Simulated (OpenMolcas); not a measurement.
# F, step by step

Wanted: a series of 9 runs (ROHF/def2-TZVP, CASSCF(7,4)/def2-TZVP, CASPT2(7,4)/def2-TZVP, CASPT2[IPEA 0](7,4)/def2-TZVP, SC-NEVPT2(7,4)/def2-TZVP, PC-NEVPT2(7,4)/def2-TZVP, MC-PDFT[tPBE](7,4)/def2-TZVP, MC-PDFT[ftPBE](7,4)/def2-TZVP, and more) of F. 

The calculation is run with OpenMolcas 26.06.

70 further runs of the same task are left out: 70 set aside as unsound or not needed.

## (1) The energy at ROHF/def2-TZVP (run 1)

Input file step1.inp:

```
* F Hartree-Fock

&gateway
 baslib
 $CurrDir
 coord
 1
 bohr
 F      0.00000000     0.00000000     0.00000000
 basis
 def2-TZVP
 group
 NoSym

&seward

&scf
 uhf
 spin
 2
 prorbitals
 1 2

&rasscf
 fileorb
 $Project.UnaOrb
 spin
 2
 nactel
 1 0 0
 inactive
 4
 ras2
 1
 outorbitals
 Canonical
 orblisting
 Nothing
```

The basis set def2-TZVP is read from a file made from the Basis Set Exchange's data (not shown).

On the command line:

```bash
$ export MOLCAS_MEM=1860
$ pymolcas step1.inp > step1.log
```

What it wrote:

```text
--- Start Module: gateway ---
[...]
--- Stop Module: gateway /rc=_RC_ALL_IS_WELL_ ---
[...]
      Basis functions           31
[...]
--- Start Module: scf ---
[...]
       Convergence after   9 Iterations
[...]
::    Total SCF energy                                -99.4117985004
[...]
      Total spin, S                                     0.5018373829
[...]
--- Stop Module: scf /rc=_RC_ALL_IS_WELL_ ---
--- Start Module: rasscf ---
[...]
      Number of active orbitals                  1
[...]
      Spin quantum number                      0.5
[...]
      Active orbitals                            1
[...]
      Number of CSFs                             1
[...]
      Number of root(s) required                 1
[...]
      Convergence after  6 iterations
[...]
      printout of CI-coefficients larger than  0.05 for root  1
      energy=     -99.407167
      conf/sym  1     Coeff  Weight
             1  u   1.00000 1.00000
      Natural orbitals and occupation numbers for root  1
      sym 1:   1.000000
      ************************************************************************************************************************
      *                                                    Final results                                                     *
[...]
::    RASSCF root number  1 Total energy:    -99.40716747
[...]
      Total electronic charge=    9.000000
      Total            charge=   -0.000000
[...]
      Dipole Moment (debye):
      Origin of the operator (angstrom)=    0.0000    0.0000    0.0000
                   X=  4.1458E-16               Y=  1.4308E-16               Z= -5.0657E-17           Total=  4.4149E-16
      Quadrupole Moment (debye*angstrom):
[...]
--- Stop Module: rasscf /rc=_RC_ALL_IS_WELL_ ---
[...]
```

Run time: 2.5 s. Hardware: 1 thread of Arm Neoverse V1, shared host; peak memory 0.37 GiB.

## (2) The F atom: the energy at CASSCF(7,4)/def2-TZVP (run 2)

Input file step2.input:

```
>>> EXPORT MOLCAS_PRINT=2
&GATEWAY
BasLib = $CurrDir
Coord
1
bohr
F      0.00000000     0.00000000     0.00000000
Basis = def2-TZVP
Group = NoSym
&SEWARD
&RASSCF
FileOrb = $CurrDir/step1.RasOrb
Spin = 2
Nactel = 7 0 0
Inactive = 1
Ras2 = 4
OrbListing = Nothing
OrbAppear = Compact
```

The basis set def2-TZVP is read from a file made from the Basis Set Exchange's data (not shown).

Run the same way, it converges to -99.40717 Eh (log not shown).

Runs 3 to 4 aren't shown in full; the table further down has their settings and results.

## (3) The F atom: the energy at SC-NEVPT2(7,4)/def2-TZVP (run 5)

Input file step5.input:

```
* F NEVPT2
>>> EXPORT MOLCAS_PRINT=2
&GATEWAY
BasLib = $CurrDir
Coord
1
bohr
F      0.00000000     0.00000000     0.00000000
Basis = def2-TZVP
Group = NoSym
&SEWARD
&RASSCF
FileOrb = $CurrDir/step2.RasOrb
Spin = 2
Nactel = 7 0 0
Inactive = 1
Ras2 = 4
OrbListing = Nothing
OrbAppear = Compact
&CASPT2
SC-NEVPT2
Frozen = 1
```

The basis set def2-TZVP is read from a file made from the Basis Set Exchange's data (not shown).

Run the same way, it converges to -99.58972 Eh (log not shown).

Runs 6 to 8 aren't shown in full; the table further down has their settings and results.

## (4) The F atom: the energy at MRCI(7,4)/def2-TZVP (run 9)

Input file step9.input:

```
>>> EXPORT MOLCAS_PRINT=2

&GATEWAY
  BASLIB=$CurrDir
  COORD
  1
  bohr
  F      0.00000000     0.00000000     0.00000000
  BASIS=def2-TZVP
  GROUP=NoSym

&SEWARD

&RASSCF
  FILEORB=$CurrDir/step2.RasOrb
  SPIN=2
  NACTEL=7 0 0
  INACTIVE=1
  RAS2=4
  ORBLISTING=Nothing
  ORBAPPEAR=Compact

&MOTRA
  LUMORB
  FROZEN=1

&GUGA
  ELECTRONS=7
  SPIN=2
  INACTIVE=0
  ACTIVE=4
  CIALL=1

&MRCI
  SDCI
```

The basis set def2-TZVP is read from a file made from the Basis Set Exchange's data (not shown).

Run the same way, it converges to -99.61720 Eh (log not shown).

## (5) All runs side by side

```csv
run,level,active rule,inactive,energy (Eh),dipole moment (D) of the reference,wall time
1,ROHF/def2-TZVP,–,–,-99.407167,0.00,2.5 s
2,"CASSCF(7,4)/def2-TZVP",full valence,1,-99.407167,0.00,1.8 s
3,"CASPT2(7,4)/def2-TZVP",full valence,1,-99.612812,0.00,1.8 s
4,"CASPT2[IPEA 0](7,4)/def2-TZVP",full valence,1,-99.615223,0.00,1.8 s
5,"SC-NEVPT2(7,4)/def2-TZVP",full valence,1,-99.589716,0.00,1.9 s
6,"PC-NEVPT2(7,4)/def2-TZVP",full valence,1,-99.590086,0.00,1.8 s
7,"MC-PDFT[tPBE](7,4)/def2-TZVP",full valence,1,-99.653978,0.00,2.1 s
8,"MC-PDFT[ftPBE](7,4)/def2-TZVP",full valence,1,-99.684853,0.00,2 s
9,"MRCI(7,4)/def2-TZVP",full valence,1,-99.617204,0.00,2 s
```

## (6) Outcome

```
                                     quantity         value
                  F atom, run 9: total energy  -99.61720 Eh
F atom, run 9: dipole moment (CASSCF density)        0.00 D
```

What this shows: Below the ROHF energy at the same shape and in the same basis (def2-TZVP): CASSCF(7,4) +0.0 mEh; CASPT2(7,4) -205.6 mEh; CASPT2[IPEA 0](7,4) -208.1 mEh; SC-NEVPT2(7,4) -182.5 mEh; PC-NEVPT2(7,4) -182.9 mEh; MRCI(7,4) -210.0 mEh. Active-space methods hold only the correlation inside their space unless a perturbation or CI step follows. All runs together took 18 s, the longest 2.5 s.
